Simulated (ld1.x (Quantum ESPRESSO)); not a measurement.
**An ultrasoft potential for Pa: one input and its neighbour**

Aim: run the settings below and read what the generator makes of them, then set beside them a closely related input and test what it gives.

Program: ld1.x (Quantum ESPRESSO) 7.5. Reference atom: PBEsol, scalar-relativistic, spherical and spin-unpolarised. All values are calculated.

5 further runs of the same task are left out: 4 that didn't finish, 1 set aside as unsound or not needed.

**1. The design**

Typed settings, in words:

```json
{
 "element": "protactinium (Pa, Z = 91)",
 "type": "ultrasoft",
 "frozen core": "[Xe] 4f14 5d10",
 "valence charge": "13",
 "reference configuration": "5f2 6s2 6p6 6d1 7s2 7p0",
 "partial waves": "6s (bound): rcut 1.90, rcutus 2.05 bohr; 7s (bound): rcut 1.90, rcutus 2.05 bohr; 6p (bound): rcut 2.55, rcutus 3.30 bohr; 7p (bound, empty): rcut 2.55, rcutus 3.30 bohr; 6d (bound): rcut 3.15, rcutus 4.20 bohr; 6d channel at 0.2 Ry: rcut 3.15, rcutus 4.20 bohr; 5f (bound): rcut 1.26, rcutus 1.34 bohr; 5f channel at 4.75 Ry: rcut 1.26, rcutus 1.34 bohr",
 "local potential": "all-electron potential smoothed inside 1.80 bohr (lloc = -1)",
 "core correction": "Bessel-smoothed model core, default radius (core density twice the valence density)",
 "augmentation charge": "PSQ, radius 1.50 bohr"
}
```

**2. The first input**

File Pa.in:

```
 &input
   title='Pa', zed=91., rel=1, dft='PBESOL', iswitch=3,
   config='[Rn] 5f2 6d1 7s2 7p0',
   nld=4, rlderiv=4.55, eminld=-5.0, emaxld=5.0, deld=0.02
 /
 &inputp
   pseudotype=3, tm=.true., lloc=-1, rcloc=1.80,
   nlcc=.true., new_core_ps=.true.,
   which_augfun='PSQ', rmatch_augfun=1.50,
   file_pseudopw='Pa.UPF', file_wfcaegen='ae.wfc', file_wfcncgen='nc.wfc', file_beta='beta', file_chi='chi', file_wfcusgen='us.wfc'
 /
8
6S  1  0   2.00   0.00  1.90  2.05  0.0
7S  2  0   2.00   0.00  1.90  2.05  0.0
6P  2  1   6.00   0.00  2.55  3.30  0.0
7P  3  1   0.00   0.00  2.55  3.30  0.0
6D  3  2   1.00   0.00  3.15  4.20  0.0
6D  3  2   0.00   0.20  3.15  4.20  0.0
5F  4  3   2.00   0.00  1.26  1.34  0.0
5F  4  3   0.00   4.75  1.26  1.34  0.0
 &test
   configts(1)='5f2 6s2 6p6 6d1 7s2 7p0'
 /
```

Launch:

```sh
ld1.x < Pa.in > Pa.out
```

The output, Pa.out (without the banner and most projector matrices):

```text
[... the first 37 lines are left out ...]

     Ekin =   63764.280389 Ry,   31882.140194 Ha,  867557.231179 eV
     Encl = -137541.827957 Ry,  -68770.913979 Ha,-1871351.902765 eV
     Eh   =   20291.164411 Ry,   10145.582206 Ha,  276075.356088 eV
     Exc  =    -912.047729 Ry,    -456.023864 Ha,  -12409.041513 eV

     normalization and overlap integrals

     s(1S/1S) =  1.000000  <r> =   0.0139  <r2> =    0.0003  r(max) =   0.0082
     s(2S/2S) =  1.000000  <r> =   0.0582  <r2> =    0.0040  r(max) =   0.0492
     s(2P/2P) =  1.000000  <r> =   0.0541  <r2> =    0.0036  r(max) =   0.0419
     s(3S/3S) =  1.000000  <r> =   0.1502  <r2> =    0.0259  r(max) =   0.1390
     s(3P/3P) =  1.000000  <r> =   0.1543  <r2> =    0.0276  r(max) =   0.1407
     s(4S/4S) =  1.000000  <r> =   0.3259  <r2> =    0.1198  r(max) =   0.3093
     s(4P/4P) =  1.000000  <r> =   0.3507  <r2> =    0.1396  r(max) =   0.3293
     s(3D/3D) =  1.000000  <r> =   0.1403  <r2> =    0.0230  r(max) =   0.1152
     s(5S/5S) =  1.000000  <r> =   0.6817  <r2> =    0.5193  r(max) =   0.6467
     s(5P/5P) =  1.000000  <r> =   0.7680  <r2> =    0.6618  r(max) =   0.7147
     s(4D/4D) =  1.000000  <r> =   0.3643  <r2> =    0.1527  r(max) =   0.3334
     s(6S/6S) =  1.000000  <r> =   1.5082  <r2> =    2.5405  r(max) =   1.3863
     s(5D/5D) =  1.000000  <r> =   0.9068  <r2> =    0.9342  r(max) =   0.8201
     s(4F/4F) =  1.000000  <r> =   0.3623  <r2> =    0.1539  r(max) =   0.2906
     s(6P/6P) =  1.000000  <r> =   1.8638  <r2> =    3.9125  r(max) =   1.6514
     s(5F/5F) =  1.000000  <r> =   1.6146  <r2> =    3.3718  r(max) =   1.1070
     s(6D/6D) =  1.000000  <r> =   3.3272  <r2> =   13.2549  r(max) =   2.4636
     s(7S/7S) =  1.000000  <r> =   4.1152  <r2> =   19.1192  r(max) =   3.5400
     s(7P/7P) =  1.000000  <r> =   6.0870  <r2> =   42.6001  r(max) =   4.9612

     ------------------------ End of All-electron run ------------------------

     --------------------- Generating US pseudopotential ---------------------

      Generating local potential from pseudized AE potential:
      Matching radius rcloc =   1.8000

      Local pseudo, rcloc= 1.802 Estimated cut-off energy=     7.71 Ry

      Computing core charge for nlcc:

       r > 1.18 : true rho core
      Core charge pseudized with two Bessel functions
      Integrated core pseudo-charge :  26.81
      Wfc-us  6S rcutus= 2.042  Estimated cut-off energy=    12.74 Ry
      Wfc-us  7S rcutus= 2.042  Estimated cut-off energy=    23.62 Ry
      Wfc-us  6P rcutus= 3.284  Estimated cut-off energy=     8.15 Ry
      Wfc-us  7P rcutus= 3.284  Estimated cut-off energy=    15.20 Ry
      Wfc-us  6D rcutus= 4.217  Estimated cut-off energy=     6.56 Ry
      Wfc-us  6D rcutus= 4.217  Estimated cut-off energy=    10.74 Ry
      Wfc-us  5F rcutus= 1.335  Estimated cut-off energy=    86.55 Ry
      Wfc-us  5F rcutus= 1.335  Estimated cut-off energy=   117.26 Ry

     Message from routine find_qi:
     qmax not found

 %%%%%%%%%%%%%%%%%%%%%%%%%%%%%%%%%%%%%%%%%%%%%%%%%%%%%%%%%%%%%%%%%%%%%%%%%%%%%%
     Error in routine compute_q_3bess (1):
     problem with the q_i coefficients
 %%%%%%%%%%%%%%%%%%%%%%%%%%%%%%%%%%%%%%%%%%%%%%%%%%%%%%%%%%%%%%%%%%%%%%%%%%%%%%

     stopping ...
```

Run time: 0.7 s. Hardware: 1 thread, shared host.

**3. What went wrong**

This one fails, with the message "compute_q_3bess: problem with the q_i coefficients". The reason: no Bessel wave vectors were found that match the logarithmic derivative at the chosen radius.

The neighbouring input differs in this: waves 5f (bound): rcut 1.60, rcutus 1.70 bohr; 5f channel at 4.75 Ry: rcut 1.60, rcutus 1.70 bohr.

**4. The neighbouring input**

Changes to Pa.in since step 2:

```diff
@@ -18,4 +18,4 @@
 6D  3  2   0.00   0.20  3.15  4.20  0.0
-5F  4  3   2.00   0.00  1.26  1.34  0.0
-5F  4  3   0.00   4.75  1.26  1.34  0.0
+5F  4  3   2.00   0.00  1.60  1.70  0.0
+5F  4  3   0.00   4.75  1.60  1.70  0.0
  &test
```

Launch:

```sh
ld1.x < Pa.in > Pa.out
```

Output in Pa.out (without the banner and most projector matrices):

```text
     Program LD1 v.7.5
     --------------------------- All-electron run ----------------------------

     Pa
     scalar relativistic calculation

     atomic number is 91.00
     dft =PBESOL   lsd =0 sic =0 latt =0  beta=0.20 tr2=1.0E-14
     Exchange-correlation= PBESOL
                           (   1   4  10   8   0   0   0)
     mesh =1291 r(mesh) = 100.90107 a.u. xmin = -7.00 dx = 0.01250
     1 Ry =  13.60569312 eV, c = 137.03599908

     n l     nl                  e(Ry)          e(Ha)          e(eV)
     1 0     1S 1( 2.00)     -8306.6738     -4153.3369   -113018.0546
     2 0     2S 1( 2.00)     -1546.6387      -773.3194    -21043.0918
     2 1     2P 1( 6.00)     -1289.0228      -644.5114    -17538.0481
     3 0     3S 1( 2.00)      -388.9620      -194.4810     -5292.0981
     3 1     3P 1( 6.00)      -317.2884      -158.6442     -4316.9280
     4 0     4S 1( 2.00)       -98.3342       -49.1671     -1337.9051
     4 1     4P 1( 6.00)       -74.9228       -37.4614     -1019.3768
     3 2     3D 1(10.00)      -254.2390      -127.1195     -3459.0985
     5 0     5S 1( 2.00)       -21.6541       -10.8270      -294.6188
     5 1     5P 1( 6.00)       -14.4673        -7.2336      -196.8370
     4 2     4D 1(10.00)       -51.0673       -25.5336      -694.8056
     6 0     6S 1( 2.00)        -3.3612        -1.6806       -45.7310
     5 2     5D 1(10.00)        -6.8405        -3.4202       -93.0693
     4 3     4F 1(14.00)       -25.6439       -12.8220      -348.9032
     6 1     6P 1( 6.00)        -1.6475        -0.8238       -22.4156
     5 3     5F 1( 2.00)        -0.1744        -0.0872        -2.3722
     6 2     6D 1( 1.00)        -0.1754        -0.0877        -2.3861
     7 0     7S 1( 2.00)        -0.3082        -0.1541        -4.1937
     7 1     7P 1( 0.00)        -0.0839        -0.0420        -1.1416

     final scf error:  7.8E-15 reached in  28 iterations

     Etot =  -54398.430886 Ry,  -27199.215443 Ha, -740128.357012 eV

     Ekin =   63764.280389 Ry,   31882.140194 Ha,  867557.231179 eV
     Encl = -137541.827957 Ry,  -68770.913979 Ha,-1871351.902765 eV
     Eh   =   20291.164411 Ry,   10145.582206 Ha,  276075.356088 eV
     Exc  =    -912.047729 Ry,    -456.023864 Ha,  -12409.041513 eV

     normalization and overlap integrals

     s(1S/1S) =  1.000000  <r> =   0.0139  <r2> =    0.0003  r(max) =   0.0082
     s(2S/2S) =  1.000000  <r> =   0.0582  <r2> =    0.0040  r(max) =   0.0492
     s(2P/2P) =  1.000000  <r> =   0.0541  <r2> =    0.0036  r(max) =   0.0419
     s(3S/3S) =  1.000000  <r> =   0.1502  <r2> =    0.0259  r(max) =   0.1390
     s(3P/3P) =  1.000000  <r> =   0.1543  <r2> =    0.0276  r(max) =   0.1407
     s(4S/4S) =  1.000000  <r> =   0.3259  <r2> =    0.1198  r(max) =   0.3093
     s(4P/4P) =  1.000000  <r> =   0.3507  <r2> =    0.1396  r(max) =   0.3293
     s(3D/3D) =  1.000000  <r> =   0.1403  <r2> =    0.0230  r(max) =   0.1152
     s(5S/5S) =  1.000000  <r> =   0.6817  <r2> =    0.5193  r(max) =   0.6467
     s(5P/5P) =  1.000000  <r> =   0.7680  <r2> =    0.6618  r(max) =   0.7147
     s(4D/4D) =  1.000000  <r> =   0.3643  <r2> =    0.1527  r(max) =   0.3334
     s(6S/6S) =  1.000000  <r> =   1.5082  <r2> =    2.5405  r(max) =   1.3863
     s(5D/5D) =  1.000000  <r> =   0.9068  <r2> =    0.9342  r(max) =   0.8201
     s(4F/4F) =  1.000000  <r> =   0.3623  <r2> =    0.1539  r(max) =   0.2906
     s(6P/6P) =  1.000000  <r> =   1.8638  <r2> =    3.9125  r(max) =   1.6514
     s(5F/5F) =  1.000000  <r> =   1.6146  <r2> =    3.3718  r(max) =   1.1070
     s(6D/6D) =  1.000000  <r> =   3.3272  <r2> =   13.2549  r(max) =   2.4636
     s(7S/7S) =  1.000000  <r> =   4.1152  <r2> =   19.1192  r(max) =   3.5400
     s(7P/7P) =  1.000000  <r> =   6.0870  <r2> =   42.6001  r(max) =   4.9612

     ------------------------ End of All-electron run ------------------------

     --------------------- Generating US pseudopotential ---------------------

      Generating local potential from pseudized AE potential:
      Matching radius rcloc =   1.8000

      Local pseudo, rcloc= 1.802 Estimated cut-off energy=     7.71 Ry

      Computing core charge for nlcc:

       r > 1.18 : true rho core
      Core charge pseudized with two Bessel functions
      Integrated core pseudo-charge :  26.81
      Wfc-us  6S rcutus= 2.042  Estimated cut-off energy=    12.74 Ry
      Wfc-us  7S rcutus= 2.042  Estimated cut-off energy=    23.62 Ry
      Wfc-us  6P rcutus= 3.284  Estimated cut-off energy=     8.15 Ry
      Wfc-us  7P rcutus= 3.284  Estimated cut-off energy=    15.20 Ry
      Wfc-us  6D rcutus= 4.217  Estimated cut-off energy=     6.56 Ry
      Wfc-us  6D rcutus= 4.217  Estimated cut-off energy=    10.74 Ry
      Wfc-us  5F rcutus= 1.715  Estimated cut-off energy=    53.34 Ry
      Wfc-us  5F rcutus= 1.715  Estimated cut-off energy=    45.87 Ry

     Q pseudized with Bessel functions
     Expected ecutrho=     309.0973 due to l1=  3   l2=  3

     ------------------- End of pseudopotential generation -------------------

     [... the all-electron block is printed once more ...]


     Computing logarithmic derivative in   4.57410
     Computing logarithmic derivative in   4.57410
     Computing the partial wave expansion
     R is outside the sphere for l=    0 j= 0.00
     R is outside the sphere for l=    0 j= 0.00
     R is outside the sphere for l=    1 j= 0.00
     R is outside the sphere for l=    1 j= 0.00
     R is outside the sphere for l=    2 j= 0.00
     R is outside the sphere for l=    2 j= 0.00
     R is outside the sphere for l=    3 j= 0.00
     R is outside the sphere for l=    3 j= 0.00

     ---------------------- Testing the pseudopotential ----------------------

     Pa
     scalar relativistic calculation

     atomic number is 91.00   valence charge is 13.00
     dft =PBESOL   lsd =0 sic =0 latt =0  beta=0.20 tr2=1.0E-14
     mesh =1291 r(mesh) = 100.90107 xmin = -7.00 dx = 0.01250

     n l     nl             e AE (Ry)        e PS (Ry)    De AE-PS (Ry)
     4 3     5F   1( 2.00)       -0.17435       -0.17405       -0.00030
     1 0     6S   1( 2.00)       -3.36116       -3.36098       -0.00018
     2 1     6P   1( 6.00)       -1.64752       -1.64740       -0.00011
     3 2     6D   1( 1.00)       -0.17537       -0.17532       -0.00005
     2 0     7S   1( 2.00)       -0.30823       -0.30823       -0.00000
     3 1     7P   1( 0.00)       -0.08391       -0.08391        0.00000

     eps = 6.0E-15  iter = 13

     Etot =  -54398.430886 Ry,  -27199.215443 Ha, -740128.357012 eV
     Etotps =  -160.055026 Ry,     -80.027513 Ha,   -2177.659563 eV

     Ekin =      25.412392 Ry,      12.706196 Ha,     345.753204 eV
     Encl =    -187.838845 Ry,     -93.919423 Ha,   -2555.677682 eV
     Ehrt =      71.456699 Ry,      35.728350 Ha,     972.217923 eV
     Ecxc =     -88.102296 Ry,     -44.051148 Ha,   -1198.692810 eV
     (Ecc =     -73.128611 Ry,     -36.564306 Ha,    -994.965444 eV)
     Epseu=      19.017025 Ry,       9.508512 Ha,     258.739802 eV

     ---------------------- End of pseudopotential test ----------------------
```

Wall time 4.3 s (1 thread, shared host). This counts the later configuration tests of the new file too.

All-electron and pseudo partial waves u(r) = r·R(r), from the program's wave files:

| r (bohr) | 7s AE | 7s PS | 7p AE | 7p PS |
| --- | --- | --- | --- | --- |
| 0.210 | -0.0913 | -0.1610 | 0.0483 | 0.0370 |
| 0.420 | 0.0898 | -0.2964 | -0.0235 | 0.1383 |
| 0.630 | 0.1445 | -0.3859 | -0.1179 | 0.2777 |
| 0.840 | -0.0726 | -0.4186 | -0.0293 | 0.4196 |
| 1.050 | -0.2406 | -0.3939 | 0.0950 | 0.5288 |
| 1.260 | -0.2728 | -0.3194 | 0.1746 | 0.5793 |
| 1.470 | -0.2013 | -0.2083 | 0.1970 | 0.5606 |
| 1.680 | -0.0760 | -0.0752 | 0.1744 | 0.4788 |
| 1.890 | 0.0645 | 0.0647 | 0.1232 | 0.3530 |
| 2.100 | 0.1974 | 0.1974 | 0.0569 | 0.2085 |
| 2.310 | 0.3113 | 0.3113 | -0.0146 | 0.0691 |
| 2.520 | 0.4024 | 0.4024 | -0.0854 | -0.0493 |
| 2.730 | 0.4710 | 0.4710 | -0.1519 | -0.1414 |
| 2.940 | 0.5191 | 0.5191 | -0.2121 | -0.2108 |
| 3.150 | 0.5497 | 0.5497 | -0.2653 | -0.2653 |
| 3.360 | 0.5657 | 0.5657 | -0.3113 | -0.3113 |
| 3.570 | 0.5699 | 0.5699 | -0.3500 | -0.3500 |
| 3.780 | 0.5646 | 0.5646 | -0.3820 | -0.3820 |
| 3.990 | 0.5518 | 0.5518 | -0.4075 | -0.4075 |
| 4.200 | 0.5334 | 0.5334 | -0.4270 | -0.4270 |
| 4.410 | 0.5107 | 0.5107 | -0.4412 | -0.4412 |
| 4.620 | 0.4851 | 0.4851 | -0.4504 | -0.4504 |
| 4.830 | 0.4576 | 0.4576 | -0.4552 | -0.4552 |
| 5.040 | 0.4290 | 0.4290 | -0.4562 | -0.4562 |
| 5.250 | 0.3999 | 0.3999 | -0.4538 | -0.4538 |
| 5.460 | 0.3711 | 0.3711 | -0.4487 | -0.4487 |

(Part 1 of 2 ends here.)
